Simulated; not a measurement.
# IrCl: a trial structure relaxed, part 2 of 2

Aim: relax IrCl from this start, CoSn type (P6/mmm, No. 191), and see where it ends.

DFT PBE, scalar-relativistic, plane waves, PAW.

## 4. Relaxation repeated

Input file input.yaml:

```yaml
crystal:
  lattice:
    - [5.4139427763, 0.0, 0.0]
    - [-2.7069713881, 4.6886119789, 0.0]
    - [0.0, 0.0, 4.3523908848]
  atoms:
    - { symbol: Ir, position: [0.5, 0.0, 0.0] }
    - { symbol: Ir, position: [0.5, 0.5, 0.0] }
    - { symbol: Ir, position: [0.0, 0.5, 0.0] }
    - { symbol: Cl, position: [0.0, 0.0, 0.0] }
    - { symbol: Cl, position: [0.3333333333, 0.6666666667, 0.5] }
    - { symbol: Cl, position: [0.6666666667, 0.3333333333, 0.5] }
basis:
  ecutwfc: 420
kpoints:
  mp_grid: { grid: [12, 12, 10] }
hamiltonian:
  xc: pbe
scf:
  occupations: { method: gaussian, width: 0.1 }
output:
  forces: true
  stress: true
  eigenvalues: true
relax:
  adjacent_minimum: "off"
  f_tol: 0.01
  max_steps: 80
  cell: { stress_tol: 0.05 }
```

On the command line:

```bash
$ dft run input.yaml --threads 1 --pin off --max-ram 2560MiB --backend cpu --events-out ev --progress --plain --runs-dir out
```

Output:

```text
Warning: RAYON_NUM_THREADS=1 ignored (pool sized by the plan → 1); use --threads N
Engine: dft, aarch64-unknown-linux-gnu
Pseudopotentials: kind: paw
Pseudopotential: Ir, paw, valence charge 17, recommended cutoff 420 eV (normal), Ir.paw
Pseudopotential: Cl, paw, valence charge 7, recommended cutoff 420 eV (normal), Cl.paw
Functional definition: PBE
  parameter kappa = 0.804
  parameter beta = 0.06672455060314922
  exchange = pbe_x(kappa = kappa, mu = beta*pi^2/3)
  correlation = pbe_c(beta = beta)
Crystal: 6 atoms, lattice volume = 110.481 Å³
Basis set: ecut = 420 eV, 2145 PW (Γ), exchange–correlation on 80×80×60 points (8 copies of the dense FFT grid, shifted against one another)
Bands: 44, of which v1, the nominal top of the filled ones, is band 36 counted from 1 (35 counted from 0)
Symmetry: 24 space group operations
Space group: P6/mmm (ITA 191), of the structure as read, at distance tolerance 4.8e-5 Å
k-points: 114 of 1440
Non-local potential: Ir, projectors of the file, l = 0: 3, l = 1: 2, l = 2: 2, l = 3: 1
Non-local potential: Cl, projectors of the file, l = 0: 2, l = 1: 2, l = 2: 2
PAW form: soft (Blöchl's): semilocal exchange-correlation on the pseudo side does not see the compensation charge
PAW one-centre angular grid: Ir, 590 points (default); XC on 64 Gauss nodes
PAW one-centre angular grid: Cl, 110 points (default); XC on 64 Gauss nodes
Initial density: superposition of atomic densities (neutral atoms: chi_scale 0, normalization atom), corrected by the library's trained network
Initial wavefunctions: pseudopotential atomic-orbital guess
Functional: x = pbe(κ = 0.804, μ = 0.2195149727645171), c = pbe(β = 0.06672455060314922)
SCF iter   1: F=—  HF=-39038.937263 eV  |F-HF|=—  |Δ(HF+E_count)|=         —  Δρ=9.70e-3  dr2=8.92e-2  ethr=1.77e-3  ⟨swp⟩=6.0  Hψ=19058  notcnv=0
preconditioner: auto → LDOS  [metal: Δε(μ)=0.005 eV  Ē_g=8.196 eV  σ=0.100 eV  W_gap=0.03  n_scr=26 (ndim 8)  ℏωp=24.5 eV  f_vac=0.076  D(μ)=5.86/eV (n_scr^D=58)  β→1.0]
SCF iter   2: F=—  HF=-39038.924200 eV  |F-HF|=—  |Δ(HF+E_count)|=   1.31e-2  Δρ=4.62e-3  dr2=2.32e-2  ethr=1.24e-4  ⟨swp⟩=2.0  Hψ=9133  notcnv=0  defer=220
SCF iter   3: F=—  HF=-39038.918228 eV  |F-HF|=—  |Δ(HF+E_count)|=   5.97e-3  Δρ=6.77e-4  dr2=6.04e-4  ethr=3.23e-5  ⟨swp⟩=2.0  Hψ=7062  notcnv=0  defer=220
SCF iter   4: F=—  HF=-39038.918136 eV  |F-HF|=—  |Δ(HF+E_count)|=   9.21e-5  Δρ=2.50e-4  dr2=6.66e-5  ethr=8.39e-7  ⟨swp⟩=2.2  Hψ=6927  notcnv=0  defer=220
SCF iter   5: F=—  HF=-39038.918099 eV  |F-HF|=—  |Δ(HF+E_count)|=   3.74e-5  Δρ=8.83e-5  dr2=1.29e-5  ethr=9.25e-8  ⟨swp⟩=2.2  Hψ=7477  notcnv=0  defer=220
SCF iter   6: F=—  HF=-39038.918096 eV  |F-HF|=—  |Δ(HF+E_count)|=   2.93e-6  Δρ=1.38e-5  dr2=1.98e-7  ethr=1.79e-8  ⟨swp⟩=2.2  Hψ=6695  notcnv=0  defer=220
SCF iter   7: F=-39038.918096 eV  HF=-39038.918096 eV  |F-HF|=9.97e-10  |Δ(HF+E_count)|=   2.02e-8  Δρ=2.19e-6  dr2=2.57e-9  ethr=1.39e-10  ⟨swp⟩=9.8  Hψ=19848  notcnv=0
SCF 1 converged in 7 iterations: F = -39038.918096 eV  dr2 = 2.57e-9
relax step   1: F+E_penalty+E_count = -39038.91809577 eV  Δ(F+E_penalty+E_count) = +0.000e0 eV  max|allowed force component| = 7.093e-17 eV/Å  Δτ_max = 0.0000 Å  P = +0.012 GPa  Ω = 110.481 Å³  (7 SCF iters, dr2 threshold 1.00e-7 eV, accepted)
Crystal: 6 atoms, lattice volume = 110.509 Å³
Initial density: handed on by an earlier stage of this run
Initial wavefunctions: those handed on with the density
iter 1 solved again at ethr=1.69e-7 eV; its pass at ethr=3.10e-3 eV (dr2=1.22e-4 eV) is discarded
SCF iter   1: F=—  HF=-39038.918468 eV  |F-HF|=—  |Δ(HF+E_count)|=         —  Δρ=3.67e-4  dr2=1.55e-4  ethr=1.69e-7  ⟨swp⟩=3.0  Hψ=22665  notcnv=0
preconditioner: auto → LDOS  [metal: Δε(μ)=0.002 eV  Ē_g=8.189 eV  σ=0.100 eV  W_gap=0.01  n_scr=26 (ndim 8)  ℏωp=24.5 eV  f_vac=0.078  D(μ)=5.73/eV (n_scr^D=58)  β→1.0]
SCF iter   2: F=—  HF=-39038.918415 eV  |F-HF|=—  |Δ(HF+E_count)|=   5.27e-5  Δρ=1.53e-4  dr2=3.61e-5  ethr=1.69e-7  ⟨swp⟩=2.1  Hψ=7453  notcnv=0
SCF iter   3: F=—  HF=-39038.918406 eV  |F-HF|=—  |Δ(HF+E_count)|=   8.63e-6  Δρ=7.19e-5  dr2=5.34e-6  ethr=5.01e-8  ⟨swp⟩=2.7  Hψ=8767  notcnv=0
SCF iter   4: F=—  HF=-39038.918405 eV  |F-HF|=—  |Δ(HF+E_count)|=   1.25e-6  Δρ=2.65e-5  dr2=1.02e-6  ethr=7.42e-9  ⟨swp⟩=1.2  Hψ=5464  notcnv=0
SCF iter   5: F=-39038.918405 eV  HF=-39038.918405 eV  |F-HF|=3.55e-8  |Δ(HF+E_count)|=   2.46e-7  Δρ=5.92e-6  dr2=4.35e-8  ethr=2.69e-10  ⟨swp⟩=3.3  Hψ=19200  notcnv=0
SCF 2 converged in 5 iterations: F = -39038.918405 eV  dr2 = 4.35e-8
relax step   2: F+E_penalty+E_count = -39038.91840467 eV  Δ(F+E_penalty+E_count) = -3.089e-4 eV  max|allowed force component| = 1.480e-16 eV/Å  Δτ_max = 0.0000 Å  P = -0.128 GPa  Ω = 110.509 Å³  energy of the carried Pulay correction = -1.569e-5 eV  (5 SCF iters, dr2 threshold 1.93e-7 eV, accepted)
Crystal: 6 atoms, lattice volume = 110.288 Å³
iter 1 solved again at ethr=3.44e-7 eV; its pass at ethr=3.10e-3 eV (dr2=2.48e-4 eV) is discarded
SCF iter   1: F=—  HF=-39038.918559 eV  |F-HF|=—  |Δ(HF+E_count)|=         —  Δρ=3.10e-4  dr2=2.28e-4  ethr=3.44e-7  ⟨swp⟩=2.9  Hψ=22432  notcnv=0
preconditioner: auto → LDOS  [metal: Δε(μ)=0.002 eV  Ē_g=8.204 eV  σ=0.100 eV  W_gap=0.01  n_scr=26 (ndim 8)  ℏωp=24.5 eV  f_vac=0.077  D(μ)=5.71/eV (n_scr^D=58)  β→1.0]
SCF iter   2: F=—  HF=-39038.918514 eV  |F-HF|=—  |Δ(HF+E_count)|=   4.49e-5  Δρ=1.11e-4  dr2=2.51e-5  ethr=3.16e-7  ⟨swp⟩=1.9  Hψ=5603  notcnv=0
SCF iter   3: F=—  HF=-39038.918487 eV  |F-HF|=—  |Δ(HF+E_count)|=   2.66e-5  Δρ=4.59e-5  dr2=2.75e-6  ethr=3.48e-8  ⟨swp⟩=2.0  Hψ=6873  notcnv=0
SCF iter   4: F=—  HF=-39038.918487 eV  |F-HF|=—  |Δ(HF+E_count)|=   6.36e-7  Δρ=8.97e-6  dr2=5.79e-8  ethr=3.82e-9  ⟨swp⟩=2.0  Hψ=7389  notcnv=0
SCF iter   5: F=-39038.918487 eV  HF=-39038.918487 eV  |F-HF|=4.51e-10  |Δ(HF+E_count)|=   8.46e-9  Δρ=1.26e-6  dr2=1.28e-9  ethr=7.41e-11  ⟨swp⟩=4.4  Hψ=17022  notcnv=0
SCF 3 converged in 5 iterations: F = -39038.918487 eV  dr2 = 1.28e-9
relax step   3: F+E_penalty+E_count = -39038.91848655 eV  Δ(F+E_penalty+E_count) = -8.188e-5 eV  max|allowed force component| = 1.110e-16 eV/Å  Δτ_max = 0.0000 Å  P = +0.070 GPa  Ω = 110.288 Å³  energy of the carried Pulay correction = +2.270e-5 eV  (5 SCF iters, dr2 threshold 5.34e-8 eV, accepted)
Crystal: 6 atoms, lattice volume = 110.366 Å³
iter 1 solved again at ethr=4.21e-8 eV; its pass at ethr=3.10e-3 eV (dr2=3.03e-5 eV) is discarded
SCF iter   1: F=—  HF=-39038.918516 eV  |F-HF|=—  |Δ(HF+E_count)|=         —  Δρ=1.07e-4  dr2=2.74e-5  ethr=4.21e-8  ⟨swp⟩=2.7  Hψ=21944  notcnv=0
preconditioner: auto → LDOS  [metal: Δε(μ)=0.001 eV  Ē_g=8.199 eV  σ=0.100 eV  W_gap=0.01  n_scr=26 (ndim 8)  ℏωp=24.5 eV  f_vac=0.078  D(μ)=5.73/eV (n_scr^D=58)  β→1.0]
SCF iter   2: F=—  HF=-39038.918491 eV  |F-HF|=—  |Δ(HF+E_count)|=   2.57e-5  Δρ=3.81e-5  dr2=2.91e-6  ethr=3.81e-8  ⟨swp⟩=2.3  Hψ=6485  notcnv=0
SCF iter   3: F=—  HF=-39038.918491 eV  |F-HF|=—  |Δ(HF+E_count)|=   6.13e-7  Δρ=1.69e-5  dr2=4.18e-7  ethr=4.04e-9  ⟨swp⟩=2.2  Hψ=7028  notcnv=0
SCF iter   4: F=-39038.918491 eV  HF=-39038.918491 eV  |F-HF|=3.15e-9  |Δ(HF+E_count)|=   9.66e-8  Δρ=2.97e-6  dr2=6.24e-9  ethr=2.15e-11  ⟨swp⟩=3.5  Hψ=21165  notcnv=0
SCF 4 converged in 4 iterations: F = -39038.918491 eV  dr2 = 6.24e-9
relax step   4: F+E_penalty+E_count = -39038.91849108 eV  Δ(F+E_penalty+E_count) = -4.532e-6 eV  max|allowed force component| = 1.665e-16 eV/Å  Δτ_max = 0.0000 Å  P = -0.000 GPa  Ω = 110.366 Å³  energy of the carried Pulay correction = +9.120e-6 eV  (4 SCF iters, dr2 threshold 1.55e-8 eV, accepted)
Initial wavefunctions: pseudopotential atomic-orbital guess (no wavefunctions were taken with the density)
iter 1 solved again at ethr=1.05e-7 eV; its pass at ethr=3.10e-3 eV (dr2=7.57e-5 eV) is discarded
SCF iter   1: F=—  HF=-39038.918496 eV  |F-HF|=—  |Δ(HF+E_count)|=         —  Δρ=1.82e-5  dr2=1.95e-8  ethr=1.05e-7  ⟨swp⟩=4.0  Hψ=33446  notcnv=0
eigensolver tolerance schedule: the retry pair's looser diagonalisation over-reported the residual by 3876.14 of it (diagonalisation noise at 0.15 of the residual, at the tolerance the schedule requests for it); recorded, not acted on — ethr = c·dr2/N_el stays at c = 1.0e-1
preconditioner: auto → LDOS  [metal: Δε(μ)=0.001 eV  Ē_g=8.198 eV  σ=0.100 eV  W_gap=0.01  n_scr=26 (ndim 8)  ℏωp=24.5 eV  f_vac=0.078  D(μ)=5.72/eV (n_scr^D=58)  β→1.0]
SCF iter   2: F=—  HF=-39038.918482 eV  |F-HF|=—  |Δ(HF+E_count)|=   1.36e-5  Δρ=3.25e-6  dr2=7.46e-9  ethr=2.71e-11  ⟨swp⟩=3.0  Hψ=11991  notcnv=0
SCF iter   3: F=—  HF=-39038.918482 eV  |F-HF|=—  |Δ(HF+E_count)|=   1.01e-8  Δρ=9.52e-7  dr2=2.02e-10  ethr=1.04e-11  ⟨swp⟩=3.0  Hψ=9630  notcnv=0
SCF iter   4: F=-39038.918482 eV  HF=-39038.918482 eV  |F-HF|=7.28e-12  |Δ(HF+E_count)|=   1.25e-8  Δρ=1.19e-7  dr2=2.48e-11  ethr=1.00e-12  ⟨swp⟩=7.0  Hψ=20854  notcnv=0
SCF 5 converged in 4 iterations: F = -39038.918482 eV  dr2 = 2.48e-11
relax step   5: F+E_penalty+E_count = -39038.91848207 eV  Δ(F+E_penalty+E_count) = +9.009e-6 eV  max|allowed force component| = 1.820e-16 eV/Å  Δτ_max = 0.0000 Å  P = -0.000 GPa  Ω = 110.366 Å³  stress off target by 5.67e-4 GPa  SCF on the basis re-selected at this cell (its energy is not comparable with the rows above)  (4 SCF iters)
basis re-selected at this cell: Δ(F+E_penalty+E_count) = +9.009e-6 eV, ΔP = +0.000 GPa vs the last step (what re-selecting the basis moved, of the pressure what is left beyond the Pulay correction that the steps carried, after the strain that the cell walked since its last selection, with what the two solves' SCF thresholds leave and, on support functions, any second-order correction that the steps lacked; it is no measure of the basis error at this ecutwfc). This SCF's stress stands 5.67e-4 GPa from its target on what of the cell is left free (relax.cell.stress_tol is 5.00e-2 GPa) and its largest allowed force component is 1.82e-16 eV/Å (relax.f_tol is 1.00e-2 eV/Å): within both
SCF converged after 4 iterations
Free energy (F): -39038.918482 eV
Harris-Foulkes:  -39038.918482 eV  (|F-HF|=7.28e-12)
Internal energy: -39038.889858 eV  (E = F + TS)
E sigma→0 (E₀):  -39038.904170 eV
Entropy (-TS):   -0.028624 eV (-4.771 meV/atom)
Fermi energy:    12.943505 eV
--- Per-component energies (eV) ---
  E_band       = -748.833080
  E_kinetic    = 2356.769536
  E_local      = -6774.520945  (includes V_loc(G=0)·N_el)
  E_nonlocal   = 309.867184
  E_hartree    = 2653.694115
  E_xc         = -1120.716514
  E_vxc        = -1260.226021  (∫ρ·V_xc dr)
  E_paw        = -29648.970017  (= ΣΔE_a)
  E_vpaw       = -688.111871  (= ΣTr[D̂ρ^β])
  E_aug_tail   = 0.000484  (compensation charges beyond the density's cutoff)
  E_ewald      = -6815.013702
  E_smearing   = -0.028624  (= −TS)
  E_closure    = 0.000000  (closes the sum)
  Σ components = -39038.918482   (vs F -39038.918482, Δ=0.00e0)
--- Forces (eV/Å), atoms counted from 1 ---
  atom   1  Ir    -0.00000000     0.00000000     0.00000000
  atom   2  Ir     0.00000000    -0.00000000     0.00000000
  atom   3  Ir    -0.00000000     0.00000000     0.00000000
  atom   4  Cl     0.00000000    -0.00000000     0.00000000
  atom   5  Cl     0.00000000    -0.00000000    -0.00000000
  atom   6  Cl     0.00000000     0.00000000     0.00000000
  max |Σ_I F_I| component: 9.25e-17 eV/Å
--- Stress (GPa, compression-positive) ---
       -0.000493       0.000000       0.000000
        0.000000      -0.000493       0.000000
        0.000000       0.000000       0.000567
  P = ⅓ Tr σ = -0.0001 GPa (-0.001 kbar)
--- Band table (eV; the first three rows and the last of 114) ---
  k-point 0: bands = ["-78.7712", "-78.7364", "-78.7364", "-36.2186", "-35.8439", "-35.8439", "-35.6101", "-35.5506", "-35.5506", "-35.5439", "-35.5439", "-35.4688", "-4.7480", "-3.8710", "-3.4682", "5.0894", "5.9688", "5.9688", "6.3991", "6.6488", "7.1388", "7.1388", "8.4701", "8.4701", "9.0900", "9.3338", "9.3338", "10.0053", "10.0053", "10.6511", "12.1153", "12.1153", "12.4347", "12.5891", "12.5891", "12.6090", "13.9847", "13.9847", "14.3011", "14.9532", "15.5828", "18.7105", "19.1667", "19.1667"]
  k-point 1: bands = ["-78.7712", "-78.7364", "-78.7364", "-36.2186", "-35.8439", "-35.8439", "-35.6103", "-35.5506", "-35.5506", "-35.5440", "-35.5440", "-35.4688", "-4.7134", "-3.8746", "-3.4887", "5.2178", "5.7148", "6.0477", "6.0477", "7.1508", "7.1508", "7.2369", "8.4617", "8.4617", "8.9898", "8.9898", "9.0211", "10.3911", "10.3911", "10.6542", "12.1148", "12.1148", "12.6024", "12.6036", "12.6036", "12.7209", "13.5538", "13.7013", "13.7013", "14.9533", "16.2796", "18.7880", "18.8986", "18.8986"]
  k-point 2: bands = ["-78.7712", "-78.7364", "-78.7364", "-36.2185", "-35.8438", "-35.8438", "-35.6109", "-35.5506", "-35.5506", "-35.5443", "-35.5443", "-35.4688", "-4.6176", "-3.8873", "-3.5413", "4.9390", "5.5841", "6.2748", "6.2748", "7.1873", "7.1873", "7.7642", "8.4303", "8.4303", "8.5172", "8.5172", "8.8597", "10.6624", "10.9451", "10.9451", "12.1085", "12.1085", "12.4038", "12.5850", "12.6813", "12.6813", "13.0297", "13.0297", "13.5040", "14.9536", "17.2740", "18.6720", "18.6720", "18.9471"]
  k-point 113: bands = ["-78.7538", "-78.7538", "-78.7364", "-35.9838", "-35.9838", "-35.7177", "-35.6799", "-35.5788", "-35.5788", "-35.5616", "-35.5616", "-35.5452", "-3.9913", "-3.9913", "-3.7855", "4.8538", "4.8538", "6.1687", "6.3371", "6.3371", "7.4986", "7.4986", "8.6896", "8.7903", "9.1646", "9.8266", "9.8266", "11.3470", "11.3470", "11.3773", "11.3791", "11.3791", "11.7661", "11.8335", "11.8335", "12.4839", "13.5101", "13.5346", "13.5346", "14.3126", "15.9704", "15.9704", "19.5191", "19.5191"]
--- Relaxed structure (4 steps of the walk, 4 accepted, 1 SCFs on fresh bases) ---
  F+E_penalty+E_count = -39038.91848207 eV   max|allowed force component| = 1.820e-16 eV/Å   (the final SCF, on the basis selected at the relaxed cell)
  cell:  # Å, volume = 110.3662 Å³
    - [5.419108791907581, -2.8895069575944824e-11, -6.156821119003598e-34]
    - [-2.7095543959287665, 4.693085879678011, -1.3126182016395072e-34]
    - [-3.4938406335691376e-34, -4.0761474058306595e-34, 4.339600255394938]
  atoms:
    - { symbol: Ir, position: [0.5, -4.969497100132709e-69, 1.3721182511386668e-35] }
    - { symbol: Ir, position: [0.4999999999999999, 0.49999999999999994, 3.558319945442895e-36] }
    - { symbol: Ir, position: [-4.144670461873684e-70, 0.5, 1.1282499490440144e-35] }
    - { symbol: Cl, position: [-1.0356548885207666e-34, 2.08236358661378e-35, 8.47777347622463e-36] }
    - { symbol: Cl, position: [0.3333333333333333, 0.6666666666666667, 0.5] }
    - { symbol: Cl, position: [0.6666666666666665, 0.33333333333333326, 0.5] }
```

Wall time 2.4 min (1 thread of Arm Neoverse V2, shared host); peak memory 0.63 GiB.

Relaxation path:

```
step  E - E(step 1) (eV/cell)  largest force component (eV/Å)  pressure (GPa)  volume (Å³)
   1                   0.0000                          0.0000            0.01       110.48
   2                  -0.0003                          0.0000           -0.13       110.51
   3                  -0.0004                          0.0000            0.07       110.29
   4                  -0.0004                          0.0000            0.00       110.37
   5                  -0.0004                          0.0000            0.00       110.37
```

Step 1 is the start. Step 5 repeats the geometry before it on a plane-wave basis chosen anew for that cell, so its energy need not be comparable with the rows above.

|  | before | after | change |
| --- | --- | --- | --- |
| a (Å) | 5.414 | 5.419 | +0.1 % |
| b (Å) | 5.414 | 5.419 | +0.1 % |
| c (Å) | 4.352 | 4.340 | -0.3 % |
| volume (Å³/atom) | 18.41 | 18.39 | -0.1 % |
| shortest distance (Å) | 2.679 | 2.675 | -0.2 % |
| space group (0.01 Å) | P6/mmm | P6/mmm | same |

Forces and stress were held to the start's 24 operations: a distortion of lower symmetry was not tested.

## 5. Variant: mp_grid.grid [15, 15, 12]

Input file input.yaml:

```yaml
crystal:
  lattice:
    - [5.4191087919, 0.0, 0.0]
    - [-2.7095543959, 4.6930858797, 0.0]
    - [0.0, 0.0, 4.3396002554]
  atoms:
    - { symbol: Ir, position: [0.5, 0.0, 0.0] }
    - { symbol: Ir, position: [0.5, 0.5, 0.0] }
    - { symbol: Ir, position: [0.0, 0.5, 0.0] }
    - { symbol: Cl, position: [0.0, 0.0, 0.0] }
    - { symbol: Cl, position: [0.3333333333, 0.6666666667, 0.5] }
    - { symbol: Cl, position: [0.6666666667, 0.3333333333, 0.5] }
basis:
  ecutwfc: 420
kpoints:
  mp_grid: { grid: [15, 15, 12] }
hamiltonian:
  xc: pbe
scf:
  occupations: { method: gaussian, width: 0.1 }
output:
  forces: true
  eigenvalues: true
  stress: true
```

On the command line:

```bash
$ dft run input.yaml --threads 1 --pin off --max-ram 2560MiB --backend cpu --events-out ev --progress --plain --runs-dir out
```

Output (excerpt; [...] marks lines left out):

```text
Warning: RAYON_NUM_THREADS=1 ignored (pool sized by the plan → 1); use --threads N
[...]
[... 4 set-up lines as earlier in the session ...]
[...]
Crystal: 6 atoms, lattice volume = 110.366 Å³
Basis set: ecut = 420 eV, 2145 PW (Γ), exchange–correlation on 80×80×60 points (8 copies of the dense FFT grid, shifted against one another)
Bands: 44, of which v1, the nominal top of the filled ones, is band 36 counted from 1 (35 counted from 0)
[... 2 set-up lines as earlier in the session ...]
k-points: 189 of 2700
[...]
SCF iter   1: F=—  HF=-39038.943892 eV  |F-HF|=—  |Δ(HF+E_count)|=         —  Δρ=9.82e-3  dr2=9.72e-2  ethr=1.77e-3  ⟨swp⟩=6.0  Hψ=31639  notcnv=0
[...]
SCF iter   6: F=-39038.922311 eV  HF=-39038.922311 eV  |F-HF|=7.20e-10  |Δ(HF+E_count)|=   1.29e-6  Δρ=9.30e-6  dr2=5.34e-8  ethr=1.39e-10  ⟨swp⟩=9.1  Hψ=42078  notcnv=0
[...]
SCF converged after 6 iterations
Free energy (F): -39038.922311 eV
[...]
E sigma→0 (E₀):  -39038.910395 eV
Entropy (-TS):   -0.023830 eV (-3.972 meV/atom)
Fermi energy:    12.907754 eV
[...]
--- Forces (eV/Å), atoms counted from 1 ---
  atom   1  Ir     0.00000000     0.00000000     0.00000000
  atom   2  Ir     0.00000000     0.00000000     0.00000000
  atom   3  Ir     0.00000000    -0.00000000     0.00000000
  atom   4  Cl     0.00000000     0.00000000     0.00000000
  atom   5  Cl     0.00000000     0.00000000     0.00000000
  atom   6  Cl    -0.00000000    -0.00000000     0.00000000
[...]
--- Stress (GPa, compression-positive) ---
       -0.126838       0.000000       0.000000
        0.000000      -0.126838       0.000000
        0.000000       0.000000       0.102030
  P = ⅓ Tr σ = -0.0505 GPa (-0.505 kbar)
--- Band table (eV; the first three rows and the last of 189) ---
[...]
```

It took 44 s on 1 thread of Arm Neoverse V2, shared host; peak memory 0.78 GiB.

```tsv
run	ending	energy change	pressure (GPa)	gap (eV)	force (eV/Å)	cycles	time
step 4	converged	0	0.0	0.00	0.00	-	2.4 min
variant	converged	-0.6 meV/atom	-0.1	0.00	0.00	6	44 s
```

Changing the k-point mesh moves the energy by -0.6 meV/atom. Sampling errors of the energy have no fixed sign.

## 6. Results

This closing draws on all 2 parts. Changes of volume or cell count from the first structure of part 1.

Formation energies count from the elements, computed with the same settings in runs not shown here.

| quantity | value |
| --- | --- |
| cell | a = 5.419 Å, b = 5.419 Å, c = 4.340 Å, α = 90.00°, β = 90.00°, γ = 120.00° |
| space group | P6/mmm (No. 191) |
| volume | 18.39 Å³/atom |
| gap on the mesh | none (metal) |
| formation energy from the elements | +0.894 eV/atom |

What this shows: The space group stayed P6/mmm, and from the first guess the volume went from 18.76 to 18.39 Å³/atom. The formation energy of +0.89 eV/atom is positive, so the elements lie lower than this structure; another structure of the compound can lie lower. The runs treat Ir without spin-orbit coupling.
